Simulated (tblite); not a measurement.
# CH4OSSi (SMILES SC1O[SiH2]1) at GFN1-xTB

What is the vertical singlet–triplet gap of CH4OSSi at GFN1-xTB? The job is set up through a Python script.

Program for the calculation: tblite 0.8.0.

35 further runs of the same task are left out: 35 set aside as unsound or not needed.

## 1. The system as given

CH4OSSi has 8 atoms, charge 0, and is taken as a singlet. SMILES: `SC1O[SiH2]1`. The coordinates come from a GFN2-xTB relaxation. This is one conformer, not always the lowest.

Bond lengths: S1–C2 1.789 Å, C2–O3 1.453 Å, C2–Si4 1.855 Å, O3–Si4 1.644 Å, S1–H5 1.334 Å, C2–H6 1.081 Å, Si4–H7 1.445 Å, Si4–H8 1.444 Å. Some angles: S1–C2–O3 114.5°, S1–C2–Si4 120.9°, O3–C2–Si4 58.1°, C2–O3–Si4 73.3°, C2–Si4–O3 48.6°, S1–C2–H6 112.8°, O3–C2–H6 111.8°, Si4–C2–H6 124.3°, C2–S1–H5 96.8°, C2–Si4–H7 116.3°.

## 2. Energy and gradient at GFN1-xTB

Contents of start.xyz:

```xyz
8
start geometry
S     -1.939630     0.165510    -0.348990
C     -0.356670     0.142030     0.484490
O      0.690680     0.887930    -0.192520
Si     1.109180    -0.699380    -0.280000
H     -2.156100     1.477130    -0.241310
H     -0.429610     0.409920     1.529670
H      2.174910    -1.072980     0.621000
H      0.907250    -1.310170    -1.572350
```

Contents of job.py:

```python
import json
import numpy as np
from tblite.interface import Calculator
from tblite.interface import symbols_to_numbers

symbols = list(map(str, np.loadtxt("start.xyz", skiprows=2, usecols=0, dtype=str, ndmin=1)))
numbers = np.array(symbols_to_numbers(symbols))
positions = np.loadtxt("start.xyz", skiprows=2, usecols=(1, 2, 3), ndmin=2) / 0.529177210903

calc = Calculator("GFN1-xTB", numbers, positions, charge=0, uhf=0)
calc.set("accuracy", 0.1)
calc.add("spin-polarization", 1.0)
res = calc.singlepoint()

print(f"Energy: {res.get('energy') * 627.5095:.8f} kcal/mol")
eps = np.atleast_2d(res.get("orbital-energies")) * 27.211386
occ = np.atleast_2d(res.get("orbital-occupations"))
filled = occ.sum(axis=0) if eps.shape[0] == 1 else occ[0]
homo = np.nonzero(filled > 0.5)[0].max()
print("  MO   occupation   energy/eV")
for i in range(max(0, homo - 4), min(eps.shape[1], homo + 5)):
    print(f"{i + 1:4d} {filled[i]:10.4f} {eps[0, i]:12.4f}")
mu = res.get("dipole") * 2.541746
print(f"dipole: {np.linalg.norm(mu):.4f} D, components " + " ".join(f"{c:.4f}" for c in mu))
q = res.get("charges")
g = res.get("gradient")
print("atom     charge      dE/dx        dE/dy        dE/dz   (Eh/bohr)")
for i, s in enumerate(symbols):
    print(f"{s:<2}{i + 1:<3} {q[i]:9.4f} {g[i, 0]:12.7f} {g[i, 1]:12.7f} {g[i, 2]:12.7f}")
print(f"gradient norm {np.linalg.norm(g):.6f} Eh/bohr")
out = {k: np.asarray(res.get(k)).tolist() for k in ("energy", "gradient", "charges", "dipole", "orbital-energies", "orbital-occupations")}
out.update(symbols=symbols, positions=(positions * 0.529177210903).tolist())
json.dump(out, open("results.json", "w"))
```

The run is started by

```bash
$ python job.py
```

What it wrote:

```text
------------------------------------------------------------
  cycle        total energy    energy error   density error
------------------------------------------------------------
      1     -14.35020190662  -1.4440176E+01   3.6154536E-01
      2     -14.52214818258  -1.7194628E-01   1.8899576E-01
      3     -14.52266348930  -5.1530673E-04   8.6064467E-02
      4     -14.52235914179   3.0434751E-04   1.6176157E-02
      5     -14.52359551275  -1.2363710E-03   3.0941807E-03
      6     -14.52360235039  -6.8376422E-06   5.2318857E-04
      7     -14.52360244989  -9.9500619E-08   1.6061196E-04
      8     -14.52360249115  -4.1262483E-08   5.4599648E-05
      9     -14.52360250281  -1.1656082E-08   2.8373330E-05
     10     -14.52360250721  -4.4030486E-09   1.9662041E-06
------------------------------------------------------------

 total:                                   0.010 sec
Energy: -9113.69854750 kcal/mol
  MO   occupation   energy/eV
   8     1.0000     -13.8446
   9     1.0000     -13.0479
  10     1.0000     -12.4494
  11     1.0000     -11.0755
  12     1.0000     -10.7290
  13     0.0000      -6.0866
  14     0.0000      -5.2415
  15     0.0000      -4.3752
  16     0.0000      -4.0679
dipole: 2.0127 D, components 1.2268 -1.5066 0.5255
atom     charge      dE/dx        dE/dy        dE/dz   (Eh/bohr)
S 1     -0.1992    0.0043395   -0.0023615    0.0024239
C 2      0.1667    0.0099906    0.0318232   -0.0078917
O 3     -0.4369   -0.0251256   -0.0171252    0.0143167
Si4      0.3820    0.0152423   -0.0052793   -0.0064656
H 5      0.1321   -0.0006806    0.0012472    0.0007089
H 6      0.0183    0.0004497   -0.0065823   -0.0058262
H 7     -0.0349   -0.0001390   -0.0002254    0.0053534
H 8     -0.0281   -0.0040768   -0.0014968   -0.0026194
gradient norm 0.052641 Eh/bohr
```

It took 0.19 s on 1 thread of Intel Xeon at 2.70GHz, shared host.

## 3. The triplet

Contents of job.py:

```python
"""GFN1-xTB energy and gradient"""
import json
import numpy as np
from tblite.interface import Calculator

symbols = ["S", "C", "O", "Si", "H", "H", "H", "H"]
numbers = np.array([16, 6, 8, 14, 1, 1, 1, 1])
positions = np.array([  # bohr
    [-3.665369, 0.312769, -0.659496],
    [-0.674009, 0.268398, 0.915553],
    [1.305196, 1.677945, -0.363810],
    [2.096046, -1.321637, -0.529123],
    [-4.074438, 2.791371, -0.456010],
    [-0.811845, 0.774637, 2.890657],
    [4.109984, -2.027638, 1.173520],
    [1.714454, -2.475862, -2.971311],
])

calc = Calculator("GFN1-xTB", numbers, positions, charge=0, uhf=2)
calc.set("verbosity", 0)
calc.set("accuracy", 0.1)
calc.add("spin-polarization", 1.0)
res = calc.singlepoint()

print(f"Energy: {res.get('energy') * 27.211386:.8f} eV")
eps = np.atleast_2d(res.get("orbital-energies")) * 27.211386
occ = np.atleast_2d(res.get("orbital-occupations"))
filled = occ.sum(axis=0) if eps.shape[0] == 1 else occ[0]
homo = np.nonzero(filled > 0.5)[0].max()
print("  MO   occupation   energy/eV")
for i in range(max(0, homo - 4), min(eps.shape[1], homo + 5)):
    print(f"{i + 1:4d} {filled[i]:10.4f} {eps[0, i]:12.4f}")
mu = res.get("dipole") * 2.541746
print(f"|mu|: {np.linalg.norm(mu):.4f} D, components " + " ".join(f"{c:.4f}" for c in mu))
q = res.get("charges")
g = res.get("gradient")
print("atom     charge      dE/dx        dE/dy        dE/dz   (Eh/bohr)")
for i, s in enumerate(symbols):
    print(f"{s:<2}{i + 1:<3} {q[i]:9.4f} {g[i, 0]:12.7f} {g[i, 1]:12.7f} {g[i, 2]:12.7f}")
print(f"gradient norm {np.linalg.norm(g):.6f} Eh/bohr")
out = {k: np.asarray(res.get(k)).tolist() for k in ("energy", "gradient", "charges", "dipole", "orbital-energies", "orbital-occupations")}
out.update(symbols=symbols, positions=(positions * 0.529177210903).tolist())
json.dump(out, open("results.json", "w"))
```

The run is started by

```bash
$ python job.py
```

What it wrote:

```text
Energy: -390.19175148 eV
  MO   occupation   energy/eV
   9     1.0000     -13.4913
  10     1.0000     -12.7402
  11     1.0000     -12.0338
  12     1.0000     -11.7428
  13     0.9999      -6.1258
  14     0.0001      -5.6213
  15     0.0000      -4.8739
  16     0.0000      -4.4050
  17     0.0000      -4.2749
|mu|: 4.1460 D, components -3.1959 1.4310 2.2199
atom     charge      dE/dx        dE/dy        dE/dz   (Eh/bohr)
S 1     -0.1513    0.0087786    0.0004831   -0.0024476
C 2      0.2773    0.0364599   -0.0661741   -0.0067945
O 3     -0.4080    0.0382285    0.0008596   -0.0231193
Si4      0.1430   -0.0734273    0.0645603    0.0328719
H 5      0.1642   -0.0047804    0.0001359    0.0061073
H 6      0.0469   -0.0048284    0.0056284   -0.0076495
H 7     -0.0383    0.0020624   -0.0025487    0.0063514
H 8     -0.0338   -0.0024933   -0.0029444   -0.0053197
gradient norm 0.136903 Eh/bohr
```

Wall time 0.25 s (1 thread of Intel Xeon at 2.70GHz, shared host).

## 4. Summary of results

Level: GFN1-xTB.

| quantity | value |
| --- | --- |
| singlet: total energy | -14.52360 Eh |
| singlet: dipole moment | 2.01 D |
| singlet: HOMO energy | -10.73 eV |
| singlet: LUMO energy | -6.09 eV |
| singlet: HOMO–LUMO gap | 4.64 eV |
| singlet: largest force on an atom | 1.763 eV/Å |
| triplet: total energy | -14.33928 Eh |
| triplet: dipole moment | 4.15 D |
| triplet: HOMO energy (as the program lists it) | -6.13 eV |
| triplet: LUMO energy (as the program lists it) | -5.62 eV |
| triplet: largest force on an atom | 5.304 eV/Å |
| vertical energy of the triplet above the singlet | 5.016 eV |

At this shape the triplet lies 5.02 eV (116 kcal/mol) above the singlet. The largest force (singlet) is 1.76 eV/Å: the shape isn't a stationary point for this species at this level.
